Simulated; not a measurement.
# MgSc2Se4: properties at the relaxed cell

The task, for MgSc2Se4: relax it again with other functionals.

Method: DFT PBE, scalar-relativistic, plane waves, PAW.

1 further run of the same task is left out (set aside as unsound or not needed).

## 1. The system as given

The structure is cubic, space group Fd-3m (No. 227). The conventional cell has a = 11.231 Å, b = 11.231 Å, c = 11.231 Å, α = 90.00°, β = 90.00°, γ = 90.00°. Around Mg (site symmetry -43m) lie 4 Se at 2.58 Å. Sc (site symmetry -3m) is surrounded by 6 Se at 2.72 Å. Se (site symmetry 3m) has 1 Mg at 2.58 Å and 3 Sc at 2.72 Å as nearest neighbours.

Structure file:

```
CELL_PARAMETERS angstrom
0.00000 5.61526 5.61526
5.61526 0.00000 5.61526
5.61526 5.61526 0.00000
ATOMIC_POSITIONS crystal
Mg 0.25000 0.25000 0.25000
Mg 0.00000 0.00000 0.00000
Sc 0.12500 0.62500 0.62500
Sc 0.62500 0.12500 0.62500
Sc 0.62500 0.62500 0.12500
Sc 0.62500 0.62500 0.62500
Se 0.85146 0.38285 0.38285
Se 0.38285 0.85146 0.38285
Se 0.38285 0.38285 0.85146
Se 0.38285 0.38285 0.38285
Se 0.39854 0.86715 0.86715
Se 0.86715 0.39854 0.86715
Se 0.86715 0.86715 0.39854
Se 0.86715 0.86715 0.86715
```

It goes back to an entry of the Materials Project, which need not be the stable form.

This cell was relaxed beforehand with the same method: volume 25.29 Å³/atom, gap on the mesh 1.11 eV.

## 2. The cell under PBEsol

Input file input.yaml:

```yaml
crystal:
  lattice:
    - [0.0, 5.6152563702, 5.6152563702]
    - [5.6152563702, 0.0, 5.6152563702]
    - [5.6152563702, 5.6152563702, 0.0]
  atoms:
    - { symbol: Mg, position: [0.25, 0.25, 0.25] }
    - { symbol: Mg, position: [0.0, 0.0, 0.0] }
    - { symbol: Sc, position: [0.125, 0.625, 0.625] }
    - { symbol: Sc, position: [0.625, 0.125, 0.625] }
    - { symbol: Sc, position: [0.625, 0.625, 0.125] }
    - { symbol: Sc, position: [0.625, 0.625, 0.625] }
    - { symbol: Se, position: [0.8514612767, 0.3828462411, 0.3828462411] }
    - { symbol: Se, position: [0.3828462411, 0.8514612767, 0.3828462411] }
    - { symbol: Se, position: [0.3828462411, 0.3828462411, 0.8514612767] }
    - { symbol: Se, position: [0.3828462411, 0.3828462411, 0.3828462411] }
    - { symbol: Se, position: [0.3985387233, 0.8671537589, 0.8671537589] }
    - { symbol: Se, position: [0.8671537589, 0.3985387233, 0.8671537589] }
    - { symbol: Se, position: [0.8671537589, 0.8671537589, 0.3985387233] }
    - { symbol: Se, position: [0.8671537589, 0.8671537589, 0.8671537589] }
basis:
  ecutwfc: 420
kpoints:
  mp_grid: { grid: [4, 4, 4] }
hamiltonian:
  xc: pbesol
scf:
  occupations: { method: gaussian, width: 0.02 }
output:
  forces: true
  stress: true
  eigenvalues: true
relax:
  adjacent_minimum: "off"
  f_tol: 0.005
  max_steps: 50
  cell: { stress_tol: 0.05 }
```

Started as:

```bash
$ dft run input.yaml --threads 4 --pin off --max-ram 10240MiB --backend cpu --events-out ev --progress --plain --runs-dir out
```

## 3. The cell under PBE+D3(BJ)

Edit input.yaml of step 2 so:

```diff
@@ -25,3 +25,4 @@
 hamiltonian:
-  xc: pbesol
+  xc: pbe
+  dispersion: d3bj
 scf:
@@ -32,2 +33,6 @@
   eigenvalues: true
+  write_density: true
+  write_potential: true
+  elf: true
+  volumetric_format: npy
 relax:
```

## 4. Relaxing with LDA

Edit input.yaml of step 3 so:

```diff
@@ -25,4 +25,3 @@
 hamiltonian:
-  xc: pbe
-  dispersion: d3bj
+  xc: lda
 scf:
@@ -33,6 +32,2 @@
   eigenvalues: true
-  write_density: true
-  write_potential: true
-  elf: true
-  volumetric_format: npy
 relax:
```

## 5. Relaxing with r2SCAN

Edit input.yaml of step 4 so:

```diff
@@ -21,3 +21,3 @@
 basis:
-  ecutwfc: 420
+  ecutwfc: 500
 kpoints:
@@ -25,3 +25,3 @@
 hamiltonian:
-  xc: lda
+  xc: r2scan
 scf:
```

(Steps that only read results are left out.)

Before running it: what results should come out?

The runs gave:

The volumes rise in the order LDA, PBE+D3(BJ), PBEsol, r2SCAN, PBE, over 7.2 %.

Wall time of the runs with 14 atoms in the input, where recorded: PBE cell relaxation, 66 s; LDA cell relaxation, 67 s; PBE+D3(BJ) cell relaxation, 74 s; PBEsol cell relaxation, 74 s; r2SCAN cell relaxation, 1.9 min. They ran on 4 threads of Intel Xeon at 2.1 GHz (Emerald Rapids). Each time covers all that its run computed. The hosts were shared, and the program was a development build.
